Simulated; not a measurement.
# CoGe: gaps at several levels of theory, part 2 of 3

How do gap and band edges of CoGe move from rung to rung, and at what price?

DFT PBE, scalar-relativistic, plane waves, PAW. Steps at another level of theory say so in their titles or inputs.

## (3) The relaxation

input.yaml

```yaml
crystal:
  lattice:
    - [4.57947466, 0.0, 0.0]
    - [0.0, 4.57947466, 0.0]
    - [0.0, 0.0, 4.57947466]
  atoms:
    - { symbol: Co, position: [0.63711182, 0.13711182, 0.36288818] }
    - { symbol: Co, position: [0.13711182, 0.36288818, 0.63711182] }
    - { symbol: Co, position: [0.36288818, 0.63711182, 0.13711182] }
    - { symbol: Co, position: [0.86288818, 0.86288818, 0.86288818] }
    - { symbol: Ge, position: [0.34236337, 0.84236337, 0.65763663] }
    - { symbol: Ge, position: [0.84236337, 0.65763663, 0.34236337] }
    - { symbol: Ge, position: [0.65763663, 0.34236337, 0.84236337] }
    - { symbol: Ge, position: [0.15763663, 0.15763663, 0.15763663] }
basis:
  ecutwfc: 420
kpoints:
  mp_grid: { grid: [8, 8, 8] }
hamiltonian:
  xc: pbe
scf:
  occupations: { method: gaussian, width: 0.1 }
output:
  forces: true
  stress: true
  eigenvalues: true
  write_density: true
  write_potential: true
  elf: true
  volumetric_format: npy
relax:
  adjacent_minimum: "off"
  f_tol: 0.005
  max_steps: 80
  cell: { stress_tol: 0.05 }
```

On the command line:

```console
$ dft run input.yaml --threads 2 --pin off --max-ram 5120MiB --backend cpu --events-out ev --progress --plain --runs-dir out
```

Log:

```text
Warning: RAYON_NUM_THREADS=2 ignored (pool sized by the plan → 2); use --threads N
Engine: dft, x86_64-unknown-linux-gnu
Pseudopotentials: kind: paw
Pseudopotential: Co, paw, valence charge 17, recommended cutoff 420 eV (normal), Co.paw
Pseudopotential: Ge, paw, valence charge 14, recommended cutoff 420 eV (normal), Ge.paw
Functional definition: PBE
  parameter kappa = 0.804
  parameter beta = 0.06672455060314922
  exchange = pbe_x(kappa = kappa, mu = beta*pi^2/3)
  correlation = pbe_c(beta = beta)
Crystal: 8 atoms, lattice volume = 96.039 Å³
Basis set: ecut = 420 eV, 1863 PW (Γ), exchange–correlation on 64×64×64 points (8 copies of the dense FFT grid, shifted against one another)
Bands: 75, of which v1, the nominal top of the filled ones, is band 62 counted from 1 (61 counted from 0)
Symmetry: 12 space group operations
Space group: P213 (ITA 198), of the structure as read, at distance tolerance 4.6e-5 Å
k-points: 45 of 512 (time reversal used)
Non-local potential: Co, projectors of the file, l = 0: 3, l = 1: 2, l = 2: 3, l = 3: 1
Non-local potential: Ge, projectors of the file, l = 0: 2, l = 1: 2, l = 2: 3, l = 3: 1
PAW form: soft (Blöchl's): semilocal exchange-correlation on the pseudo side does not see the compensation charge
PAW one-centre angular grid: Co, 590 points (default); XC on 64 Gauss nodes
PAW one-centre angular grid: Ge, 590 points (default); XC on 64 Gauss nodes
Initial density: superposition of atomic densities (neutral atoms: chi_scale 0, normalization atom), corrected by the library's trained network
Initial wavefunctions: pseudopotential atomic-orbital guess
Functional: x = pbe(κ = 0.804, μ = 0.2195149727645171), c = pbe(β = 0.06672455060314922)
SCF iter   1: F=—  HF=-37686.014119 eV  |F-HF|=—  |Δ(HF+E_count)|=         —  Δρ=7.70e-3  dr2=1.15e-2  ethr=1.77e-3  ⟨swp⟩=5.5  Hψ=11048  notcnv=0  defer=67
preconditioner: auto → Kerker (q_TF=auto, 2.847 Å⁻¹)  [metal: Δε(μ)=0.098 eV  Ē_g=16.749 eV  σ=0.100 eV  W_gap=0.44  n_scr=32 (ndim 8)  ℏωp=36.3 eV  f_vac=0.000  D(μ)=1.77/eV (n_scr^D=6)]
SCF iter   2: F=—  HF=-37686.010367 eV  |F-HF|=—  |Δ(HF+E_count)|=   3.75e-3  Δρ=3.04e-3  dr2=2.11e-3  ethr=9.29e-6  ⟨swp⟩=2.0  Hψ=4830  notcnv=0  defer=67
SCF iter   3: F=—  HF=-37686.010170 eV  |F-HF|=—  |Δ(HF+E_count)|=   1.97e-4  Δρ=7.03e-4  dr2=2.30e-4  ethr=1.70e-6  ⟨swp⟩=2.5  Hψ=5227  notcnv=0  defer=67
SCF iter   4: F=—  HF=-37686.010218 eV  |F-HF|=—  |Δ(HF+E_count)|=   4.84e-5  Δρ=1.89e-4  dr2=2.06e-5  ethr=1.86e-7  ⟨swp⟩=2.0  Hψ=4689  notcnv=0  defer=67
SCF iter   5: F=—  HF=-37686.010508 eV  |F-HF|=—  |Δ(HF+E_count)|=   2.90e-4  Δρ=6.77e-5  dr2=5.36e-6  ethr=1.66e-8  ⟨swp⟩=2.1  Hψ=4812  notcnv=0  defer=67
SCF iter   6: F=—  HF=-37686.010507 eV  |F-HF|=—  |Δ(HF+E_count)|=   9.41e-7  Δρ=2.78e-5  dr2=7.43e-7  ethr=4.32e-9  ⟨swp⟩=2.0  Hψ=5157  notcnv=0  defer=67
SCF iter   7: F=-37686.010507 eV  HF=-37686.010507 eV  |F-HF|=2.14e-8  |Δ(HF+E_count)|=   1.02e-7  Δρ=9.66e-6  dr2=5.36e-8  ethr=8.06e-11  ⟨swp⟩=11.4  Hψ=23536  notcnv=0
SCF 1 converged in 7 iterations: F = -37686.010507 eV  dr2 = 5.36e-8
relax step   1: F+E_penalty+E_count = -37686.01050656 eV  Δ(F+E_penalty+E_count) = +0.000e0 eV  max|allowed force component| = 1.332e-1 eV/Å  Δτ_max = 0.0000 Å  P = +6.560 GPa  Ω = 96.039 Å³  (7 SCF iters, dr2 threshold 1.00e-7 eV, accepted)
Crystal: 8 atoms, lattice volume = 98.400 Å³
Basis set: ecut = 420 eV, 1935 PW (Γ), exchange–correlation on 64×64×64 points (8 copies of the dense FFT grid, shifted against one another)
Initial density: handed on by an earlier stage of this run
Initial wavefunctions: those handed on with the density
iter 1 solved again at ethr=4.38e-6 eV; its pass at ethr=3.10e-3 eV (dr2=5.43e-3 eV) is discarded
SCF iter   1: F=—  HF=-37686.077817 eV  |F-HF|=—  |Δ(HF+E_count)|=         —  Δρ=2.02e-3  dr2=5.20e-3  ethr=4.38e-6  ⟨swp⟩=2.0  Hψ=13422  notcnv=0
preconditioner: auto → Kerker (q_TF=auto, 2.835 Å⁻¹)  [metal: Δε(μ)=0.074 eV  Ē_g=16.624 eV  σ=0.100 eV  W_gap=0.36  n_scr=32 (ndim 8)  ℏωp=35.9 eV  f_vac=0.000  D(μ)=2.07/eV (n_scr^D=18)]
SCF iter   2: F=—  HF=-37686.077219 eV  |F-HF|=—  |Δ(HF+E_count)|=   5.98e-4  Δρ=1.36e-3  dr2=2.64e-3  ethr=4.19e-6  ⟨swp⟩=1.0  Hψ=3375  notcnv=0
SCF iter   3: F=—  HF=-37686.076573 eV  |F-HF|=—  |Δ(HF+E_count)|=   6.46e-4  Δρ=3.05e-4  dr2=9.93e-5  ethr=2.13e-6  ⟨swp⟩=2.1  Hψ=4100  notcnv=0
SCF iter   4: F=—  HF=-37686.076845 eV  |F-HF|=—  |Δ(HF+E_count)|=   2.72e-4  Δρ=1.19e-4  dr2=4.67e-6  ethr=8.01e-8  ⟨swp⟩=2.0  Hψ=5264  notcnv=0
SCF iter   5: F=—  HF=-37686.076851 eV  |F-HF|=—  |Δ(HF+E_count)|=   6.33e-6  Δρ=5.87e-5  dr2=2.20e-6  ethr=3.76e-9  ⟨swp⟩=2.0  Hψ=6173  notcnv=0
SCF iter   6: F=-37686.076850 eV  HF=-37686.076851 eV  |F-HF|=6.78e-7  |Δ(HF+E_count)|=   3.79e-7  Δρ=3.32e-5  dr2=6.93e-7  ethr=6.45e-10  ⟨swp⟩=6.2  Hψ=23069  notcnv=0
SCF 2 converged in 6 iterations: F = -37686.076850 eV  dr2 = 6.93e-7
relax step   2: F+E_penalty+E_count = -37686.07685005 eV  Δ(F+E_penalty+E_count) = -6.634e-2 eV  max|allowed force component| = 7.843e-2 eV/Å  Δτ_max = 0.0097 Å  P = +1.897 GPa  Ω = 98.400 Å³  energy of the carried Pulay correction = -1.442e-3 eV  (6 SCF iters, dr2 threshold 8.00e-7 eV, accepted)
Crystal: 8 atoms, lattice volume = 99.481 Å³
iter 1 solved again at ethr=9.17e-7 eV; its pass at ethr=3.10e-3 eV (dr2=1.14e-3 eV) is discarded
SCF iter   1: F=—  HF=-37686.085780 eV  |F-HF|=—  |Δ(HF+E_count)|=         —  Δρ=1.13e-3  dr2=1.08e-3  ethr=9.17e-7  ⟨swp⟩=1.1  Hψ=13463  notcnv=0
preconditioner: auto → Kerker (q_TF=auto, 2.830 Å⁻¹)  [metal: Δε(μ)=0.070 eV  Ē_g=16.547 eV  σ=0.100 eV  W_gap=0.34  n_scr=32 (ndim 8)  ℏωp=35.7 eV  f_vac=0.000  D(μ)=2.15/eV (n_scr^D=18)]
SCF iter   2: F=—  HF=-37686.085652 eV  |F-HF|=—  |Δ(HF+E_count)|=   1.27e-4  Δρ=7.07e-4  dr2=5.29e-4  ethr=8.69e-7  ⟨swp⟩=1.0  Hψ=3375  notcnv=0
SCF iter   3: F=—  HF=-37686.085841 eV  |F-HF|=—  |Δ(HF+E_count)|=   1.89e-4  Δρ=1.53e-4  dr2=2.89e-5  ethr=4.27e-7  ⟨swp⟩=2.2  Hψ=4275  notcnv=0
SCF iter   4: F=—  HF=-37686.085834 eV  |F-HF|=—  |Δ(HF+E_count)|=   6.95e-6  Δρ=5.78e-5  dr2=1.13e-6  ethr=2.33e-8  ⟨swp⟩=2.0  Hψ=5088  notcnv=0
iter 5 did not close the SCF: its close was put off for the readings that it lacked (scf_convergence_deferred on its scf_iter line)
SCF iter   5: F=-37686.085834 eV  HF=-37686.085835 eV  |F-HF|=1.21e-7  |Δ(HF+E_count)|=   2.63e-7  Δρ=2.59e-5  dr2=4.08e-7  ethr=9.12e-10  ⟨swp⟩=2.0  Hψ=6170  notcnv=0
SCF iter   6: F=-37686.085834 eV  HF=-37686.085835 eV  |F-HF|=5.64e-8  |Δ(HF+E_count)|=   2.03e-8  Δρ=1.13e-5  dr2=6.36e-8  ethr=3.29e-10  ⟨swp⟩=6.7  Hψ=22684  notcnv=0
SCF 3 converged in 6 iterations: F = -37686.085834 eV  dr2 = 6.36e-8
relax step   3: F+E_penalty+E_count = -37686.08583446 eV  Δ(F+E_penalty+E_count) = -8.984e-3 eV  max|allowed force component| = 2.681e-2 eV/Å  Δτ_max = 0.0089 Å  P = +0.031 GPa  Ω = 99.481 Å³  energy of the carried Pulay correction = -2.091e-3 eV  (6 SCF iters, dr2 threshold 8.00e-7 eV, accepted)
[... 10 lines left out ...]
relax step   4: F+E_penalty+E_count = -37686.08620212 eV  Δ(F+E_penalty+E_count) = -3.677e-4 eV  max|allowed force component| = 1.957e-2 eV/Å  Δτ_max = 0.0058 Å  P = +0.044 GPa  Ω = 99.559 Å³  energy of the carried Pulay correction = -2.138e-3 eV  (6 SCF iters, dr2 threshold 4.49e-8 eV, accepted)
[... 12 lines left out ...]
relax step   5: F+E_penalty+E_count = -37686.08638805 eV  Δ(F+E_penalty+E_count) = -1.859e-4 eV  max|allowed force component| = 1.759e-4 eV/Å  Δτ_max = 0.0029 Å  P = +0.016 GPa  Ω = 99.588 Å³  energy of the carried Pulay correction = -2.155e-3 eV  (6 SCF iters, dr2 threshold 2.39e-8 eV, accepted)
Initial wavefunctions: pseudopotential atomic-orbital guess (no wavefunctions were taken with the density)
iter 1 solved again at ethr=1.41e-7 eV; its pass at ethr=3.10e-3 eV (dr2=1.75e-4 eV) is discarded
SCF iter   1: F=—  HF=-37686.086439 eV  |F-HF|=—  |Δ(HF+E_count)|=         —  Δρ=9.44e-4  dr2=2.16e-5  ethr=1.41e-7  ⟨swp⟩=3.0  Hψ=18865  notcnv=0
SCF iter   2: F=—  HF=-37686.088216 eV  |F-HF|=—  |Δ(HF+E_count)|=   1.78e-3  Δρ=4.87e-4  dr2=8.41e-6  ethr=1.74e-8  ⟨swp⟩=1.0  Hψ=3375  notcnv=0
SCF iter   3: F=—  HF=-37686.088746 eV  |F-HF|=—  |Δ(HF+E_count)|=   5.30e-4  Δρ=2.15e-5  dr2=1.67e-7  ethr=6.78e-9  ⟨swp⟩=1.0  Hψ=3375  notcnv=0
SCF iter   4: F=—  HF=-37686.088746 eV  |F-HF|=—  |Δ(HF+E_count)|=   1.06e-8  Δρ=6.49e-6  dr2=1.20e-8  ethr=1.35e-10  ⟨swp⟩=2.0  Hψ=5453  notcnv=0
SCF iter   5: F=—  HF=-37686.088746 eV  |F-HF|=—  |Δ(HF+E_count)|=   2.18e-8  Δρ=5.26e-6  dr2=4.23e-9  ethr=9.65e-12  ⟨swp⟩=2.0  Hψ=6173  notcnv=0
SCF iter   6: F=—  HF=-37686.088746 eV  |F-HF|=—  |Δ(HF+E_count)|=   5.12e-8  Δρ=1.72e-6  dr2=1.90e-9  ethr=3.41e-12  ⟨swp⟩=2.0  Hψ=5110  notcnv=0
SCF iter   7: F=-37686.088746 eV  HF=-37686.088746 eV  |F-HF|=3.64e-11  |Δ(HF+E_count)|=   1.11e-9  Δρ=3.13e-7  dr2=7.24e-11  ethr=1.00e-12  ⟨swp⟩=4.5  Hψ=17483  notcnv=0
SCF 6 converged in 7 iterations: F = -37686.088746 eV  dr2 = 7.24e-11
relax step   6: F+E_penalty+E_count = -37686.08874591 eV  Δ(F+E_penalty+E_count) = -2.358e-3 eV  max|allowed force component| = 9.604e-5 eV/Å  Δτ_max = 0.0000 Å  P = +0.044 GPa  Ω = 99.588 Å³  stress off target by 4.40e-2 GPa  SCF on the basis re-selected at this cell (its energy is not comparable with the rows above)  (7 SCF iters)
basis re-selected at this cell: Δ(F+E_penalty+E_count) = -2.358e-3 eV, ΔP = +0.028 GPa vs the last step (what re-selecting the basis moved, of the pressure what is left beyond the Pulay correction that the steps carried, after the strain that the cell walked since its last selection, with what the two solves' SCF thresholds leave and, on support functions, any second-order correction that the steps lacked; it is no measure of the basis error at this ecutwfc). This SCF's stress stands 4.40e-2 GPa from its target on what of the cell is left free (relax.cell.stress_tol is 5.00e-2 GPa) and its largest allowed force component is 9.60e-5 eV/Å (relax.f_tol is 5.00e-3 eV/Å): within both
SCF converged after 7 iterations
Free energy (F): -37686.088746 eV
Harris-Foulkes:  -37686.088746 eV  (|F-HF|=3.64e-11)
Internal energy: -37686.077892 eV  (E = F + TS)
E sigma→0 (E₀):  -37686.083319 eV
Entropy (-TS):   -0.010854 eV (-1.357 meV/atom)
Fermi energy:    17.078735 eV
--- Per-component energies (eV) ---
  E_band       = -1201.925129
  E_kinetic    = 2274.820303
  E_local      = -19639.754099  (includes V_loc(G=0)·N_el)
  E_nonlocal   = 3514.366330
  E_hartree    = 8484.941448
  E_xc         = -942.344544
  E_vxc        = -1085.287802  (∫ρ·V_xc dr)
  E_paw        = -14157.235811  (= ΣΔE_a)
  E_vpaw       = -3235.953021  (= ΣTr[D̂ρ^β])
  E_aug_tail   = 0.001541  (compensation charges beyond the density's cutoff)
  E_ewald      = -17220.873060
  E_smearing   = -0.010854  (= −TS)
  E_closure    = 0.000000  (closes the sum)
  Σ components = -37686.088746   (vs F -37686.088746, Δ=0.00e0)
--- Forces (eV/Å), atoms counted from 1 ---
  atom   1  Co     0.00003510     0.00003510    -0.00003510
  atom   2  Co     0.00003510    -0.00003510     0.00003510
  atom   3  Co    -0.00003510     0.00003510     0.00003510
  atom   4  Co    -0.00003510    -0.00003510    -0.00003510
  atom   5  Ge     0.00009604     0.00009604    -0.00009604
  atom   6  Ge     0.00009604    -0.00009604     0.00009604
  atom   7  Ge    -0.00009604     0.00009604     0.00009604
  atom   8  Ge    -0.00009604    -0.00009604    -0.00009604
  max |Σ_I F_I| component: 1.48e-16 eV/Å
--- Stress (GPa, compression-positive) ---
        0.044018      -0.000000      -0.000000
       -0.000000       0.044018       0.000000
       -0.000000       0.000000       0.044018
  P = ⅓ Tr σ = 0.0440 GPa (0.440 kbar)
--- Band table (eV; the first three rows and the last of 45) ---
  k-point 0: bands = ["-77.5465", "-77.5402", "-77.5402", "-77.5402", "-40.9187", "-40.9187", "-40.9187", "-40.8935", "-40.8643", "-40.8643", "-40.8643", "-40.8414", "-40.8414", "-40.8322", "-40.8322", "-40.8322", "-7.7464", "-7.7464", "-7.7464", "-7.7069", "-7.7069", "-7.7069", "-7.6836", "-7.6836", "-7.6836", "-7.6580", "-7.6580", "-7.6543", "-7.6309", "-7.6309", "-7.6309", "-7.6225", "-7.6225", "-7.6027", "-7.6027", "-7.6027", "3.4637", "8.5410", "8.5410", "8.5410", "11.9811", "11.9811", "11.9811", "13.7542", "13.7542", "13.7542", "14.1714", "14.4136", "14.4136", "14.6896", "14.6896", "14.6896", "15.1828", "15.1828", "15.1828", "16.3484", "16.3484", "16.3484", "16.4203", "16.4203", "17.0061", "17.0061", "17.0061", "18.8456", "18.8456", "18.8456", "19.8204", "19.8204", "20.4755", "20.4755", "20.4755", "21.7148", "23.1700", "23.1700", "23.1700"]
  k-point 1: bands = ["-77.5464", "-77.5409", "-77.5401", "-77.5397", "-40.9209", "-40.9190", "-40.9155", "-40.8942", "-40.8680", "-40.8652", "-40.8597", "-40.8412", "-40.8405", "-40.8331", "-40.8329", "-40.8316", "-7.7476", "-7.7456", "-7.7456", "-7.7089", "-7.7059", "-7.7018", "-7.6889", "-7.6858", "-7.6763", "-7.6613", "-7.6586", "-7.6509", "-7.6376", "-7.6352", "-7.6270", "-7.6256", "-7.6209", "-7.6083", "-7.5991", "-7.5962", "3.5705", "7.7918", "8.6127", "9.0900", "11.5317", "12.0510", "12.6106", "13.1230", "13.4911", "14.1363", "14.3169", "14.4129", "14.5283", "14.6708", "14.7249", "14.7289", "15.0839", "15.1529", "15.3329", "16.2407", "16.2414", "16.3960", "16.4238", "16.5031", "16.8773", "16.9741", "17.2562", "18.4135", "18.6557", "19.0139", "19.2905", "19.9665", "20.6238", "20.6548", "20.7141", "22.2711", "22.4477", "23.6149", "24.2369"]
  k-point 2: bands = ["-77.5459", "-77.5419", "-77.5400", "-77.5395", "-40.9222", "-40.9199", "-40.9116", "-40.8962", "-40.8703", "-40.8673", "-40.8545", "-40.8407", "-40.8384", "-40.8349", "-40.8344", "-40.8317", "-7.7481", "-7.7439", "-7.7436", "-7.7152", "-7.6998", "-7.6981", "-7.6885", "-7.6863", "-7.6702", "-7.6686", "-7.6604", "-7.6459", "-7.6451", "-7.6400", "-7.6315", "-7.6260", "-7.6211", "-7.6133", "-7.5923", "-7.5898", "3.8881", "6.8877", "8.8189", "9.4698", "11.3692", "12.2183", "12.5531", "12.9850", "13.2392", "13.9379", "14.4749", "14.5009", "14.6820", "14.7330", "14.7774", "14.8155", "15.0420", "15.1879", "15.4071", "16.0082", "16.1858", "16.3346", "16.4368", "16.5516", "16.7919", "16.8857", "17.7761", "18.1104", "18.3643", "18.6514", "18.9071", "20.2400", "20.8588", "20.9035", "21.3377", "22.3123", "22.5485", "23.7791", "24.3831"]
  k-point 44: bands = ["-77.5417", "-77.5417", "-77.5417", "-77.5417", "-40.9139", "-40.9139", "-40.9139", "-40.9139", "-40.8602", "-40.8602", "-40.8602", "-40.8602", "-40.8316", "-40.8316", "-40.8316", "-40.8316", "-7.7203", "-7.7203", "-7.7203", "-7.7203", "-7.7168", "-7.7168", "-7.7168", "-7.7168", "-7.6496", "-7.6496", "-7.6496", "-7.6496", "-7.6403", "-7.6403", "-7.6403", "-7.6403", "-7.6063", "-7.6063", "-7.6063", "-7.6063", "7.2871", "7.2871", "7.2871", "7.2871", "10.5470", "10.5470", "10.5470", "10.5470", "14.6276", "14.6276", "14.6276", "14.6276", "14.6368", "14.6368", "14.6368", "14.6368", "15.9762", "15.9762", "15.9762", "15.9762", "16.1217", "16.1217", "16.1217", "16.1217", "16.8685", "16.8685", "16.8685", "16.8685", "21.4677", "21.4677", "21.4677", "21.4677", "22.4727", "22.4727", "22.4727", "22.4727", "25.3140", "25.3140", "25.3140"]
--- Relaxed structure (5 steps of the walk, 5 accepted, 1 SCFs on fresh bases) ---
  F+E_penalty+E_count = -37686.08874591 eV   max|allowed force component| = 9.604e-5 eV/Å   (the final SCF, on the basis selected at the relaxed cell)
  cell:  # Å, volume = 99.5880 Å³
    - [4.635206140197834, -2.6963019221421305e-33, 1.5086451231033347e-33]
    - [-2.311115933264683e-33, 4.635206140197834, -1.2037062152420224e-34]
    - [7.382731453484404e-34, -1.2037062152420224e-34, 4.635206140197834]
  atoms:
    - { symbol: Co, position: [0.6357931814097378, 0.1357931814097378, 0.36420681859026227] }
    - { symbol: Co, position: [0.1357931814097378, 0.36420681859026227, 0.6357931814097378] }
    - { symbol: Co, position: [0.36420681859026227, 0.6357931814097378, 0.1357931814097378] }
    - { symbol: Co, position: [0.8642068185902623, 0.8642068185902623, 0.8642068185902623] }
    - { symbol: Ge, position: [0.33942370813966594, 0.8394237081396659, 0.6605762918603343] }
    - { symbol: Ge, position: [0.8394237081396659, 0.6605762918603343, 0.33942370813966594] }
    - { symbol: Ge, position: [0.6605762918603343, 0.339423708139666, 0.8394237081396659] }
    - { symbol: Ge, position: [0.16057629186033406, 0.16057629186033406, 0.16057629186033406] }
```

It took 3.8 min on 2 threads of AMD EPYC (Zen 3), shared host; peak memory 0.6 GiB.

Step by step:

| step | E - E(step 1) (eV/cell) | largest force component (eV/Å) | pressure (GPa) | volume (Å³) |
| --- | --- | --- | --- | --- |
| 1 | 0.0000 | 0.1332 | 6.56 | 96.04 |
| 2 | -0.0663 | 0.0784 | 1.90 | 98.40 |
| 3 | -0.0753 | 0.0268 | 0.03 | 99.48 |
| 4 | -0.0757 | 0.0196 | 0.04 | 99.56 |
| 5 | -0.0759 | 0.0002 | 0.02 | 99.59 |
| 6 | -0.0782 | 0.0001 | 0.04 | 99.59 |

Step 1 is the start. Step 6 repeats the geometry before it on a plane-wave basis chosen anew for that cell, so its energy need not be comparable with the rows above.

|  | before | after | change |
| --- | --- | --- | --- |
| a (Å) | 4.579 | 4.635 | +1.2 % |
| b (Å) | 4.579 | 4.635 | +1.2 % |
| c (Å) | 4.579 | 4.635 | +1.2 % |
| volume (Å³/atom) | 12.00 | 12.45 | +3.7 % |
| shortest distance (Å) | 2.338 | 2.379 | +1.8 % |
| space group (0.01 Å) | P2_13 | P2_13 | same |

The run keeps the 12 symmetry operations of the start, so it could not have lowered the symmetry.

Density in a lattice plane of the grid's cell (edges 4.64 and 4.64 Å, at 0.136 of the third edge), which holds Co and Ge.

Ten even steps from ' ' (0.16 e/Å³) to '@' (45.84 e/Å³):
```
                                                
                                                
                                                
                                                
                                                
                                                
                                                
                                                
                                                
                                                
                            ..--::..            
                          ..==%%##--            
                          ::++@@%%--..          
                          ..--++==::            
      ......                  ....              
    ..==**--..                                  
    ::**%%++..                                  
    ..--==::                                    
                                                
                                                
```
Columns run along the first of these edges and rows up along the second, over one cell in 24 and 20 even steps from the bottom left corner. Atoms in the plane (fractional): Co at (0.64, 0.36), Ge at (0.16, 0.16).

ELF in the same plane.

Values, 12 rows by 12 columns:
```
0.39 0.45 0.41 0.34 0.22 0.16 0.25 0.36 0.42 0.45 0.37 0.29
0.29 0.32 0.33 0.29 0.22 0.21 0.28 0.35 0.40 0.44 0.37 0.28
0.26 0.21 0.23 0.29 0.31 0.31 0.35 0.39 0.42 0.44 0.39 0.30
0.20 0.17 0.21 0.29 0.37 0.38 0.38 0.40 0.41 0.42 0.37 0.28
0.19 0.17 0.21 0.29 0.37 0.36 0.25 0.18 0.18 0.20 0.27 0.26
0.26 0.25 0.27 0.31 0.33 0.23 0.16 0.29 0.34 0.18 0.14 0.25
0.40 0.43 0.42 0.41 0.34 0.16 0.30 0.87 0.93 0.44 0.15 0.28
0.43 0.37 0.36 0.38 0.43 0.21 0.33 0.93 0.96 0.51 0.18 0.37
0.37 0.16 0.07 0.22 0.42 0.36 0.21 0.44 0.50 0.23 0.19 0.44
0.33 0.03 0.06 0.07 0.37 0.45 0.22 0.17 0.16 0.15 0.30 0.43
0.37 0.13 0.03 0.16 0.34 0.37 0.29 0.31 0.34 0.35 0.35 0.43
0.42 0.38 0.32 0.33 0.29 0.23 0.26 0.39 0.47 0.46 0.37 0.38
```
Columns run along the first of these edges and rows up along the second, over one cell in 12 and 12 even steps from the bottom left corner. Atoms in the plane (fractional): Co at (0.64, 0.36), Ge at (0.16, 0.16).

Both are smooth fields of the valence electrons: close to the nuclei they are not physical.

The highest ELF values outside the cores: 0.48 beside Ge, off the lines to its neighbours, 1.2 Å from Ge; 0.45 on the Ge–Co line, 1.1 Å from Ge.

(Part 2 of 3 ends here.)
